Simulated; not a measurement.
# YbSb2: the cost of one run

Method: DFT PBE+U (U_eff = 6 eV on Yb 4f), scalar-relativistic, plane waves, PAW.

## 1. The structure to begin with

The structure is orthorhombic, space group Cmcm (No. 63). Conventional cell: a = 4.611 Å, b = 16.881 Å, c = 4.331 Å, α = 90.00°, β = 90.00°, γ = 90.00°. Around Yb (site symmetry m2m) lie 10 Sb at 3.24 to 3.61 Å. Sb (site symmetry m2m) is surrounded by 2 Sb at 2.99 Å and 4 Yb at 3.24 Å. Around Sb (site symmetry m2m) lie 4 Sb at 3.17 Å and 4 Yb at 3.32 to 3.36 Å.

Coordinates:

```
CELL_PARAMETERS angstrom
2.30557 -8.44043 0.00000
2.30557 8.44043 0.00000
0.00000 0.00000 4.33101
ATOMIC_POSITIONS crystal
Yb 0.89679 0.10321 0.75000
Yb 0.10321 0.89679 0.25000
Sb 0.56105 0.43895 0.75000
Sb 0.43895 0.56105 0.25000
Sb 0.25556 0.74444 0.75000
Sb 0.74444 0.25556 0.25000
```

An earlier run at PBE+U (U_eff = 6 eV on Yb 4f) left this cell at 28.094 Å³/atom and 0.00 GPa (4×4×4 mesh).

## 2. Coarse mesh, to find the state of the open shells

input.yaml

```yaml
crystal:
  lattice:
    - [2.3055669765, -8.4404346711, 0.0]
    - [2.3055669765, 8.4404346711, 0.0]
    - [0.0, 0.0, 4.3310081548]
  atoms:
    - { symbol: Yb, position: [0.8967866687, 0.1032133313, 0.75], spin: 1.0 }
    - { symbol: Yb, position: [0.1032133313, 0.8967866687, 0.25], spin: -1.0 }
    - { symbol: Sb, position: [0.5610498485, 0.4389501515, 0.75] }
    - { symbol: Sb, position: [0.4389501515, 0.5610498485, 0.25] }
    - { symbol: Sb, position: [0.2555646334, 0.7444353666, 0.75] }
    - { symbol: Sb, position: [0.7444353666, 0.2555646334, 0.25] }
basis:
  ecutwfc: 300
  ecutrho_ratio: 4
kpoints:
  mp_grid: { grid: [3, 3, 3] }
hamiltonian:
  xc: pbe
  hubbard: { sites: [{ species: Yb, l: f, u_eff: 6.0 }] }
scf:
  occupations: { method: gaussian, width: 0.05 }
output:
  forces: true
  stress: true
  eigenvalues: true
  populations: true
  hubbard: { sites: [{ species: Yb, l: f }] }
magnetization:
  spin_polarized: true
```

Command:

```console
dft run input.yaml --threads 4 --pin off --max-ram 10240MiB --backend cpu --events-out ev --progress --plain --runs-dir out
```

**Question.** How long does this run take on 4 threads of Arm Neoverse V1, shared host, and how much memory does it need?

About 73 s, with a peak of 0.6 GiB.
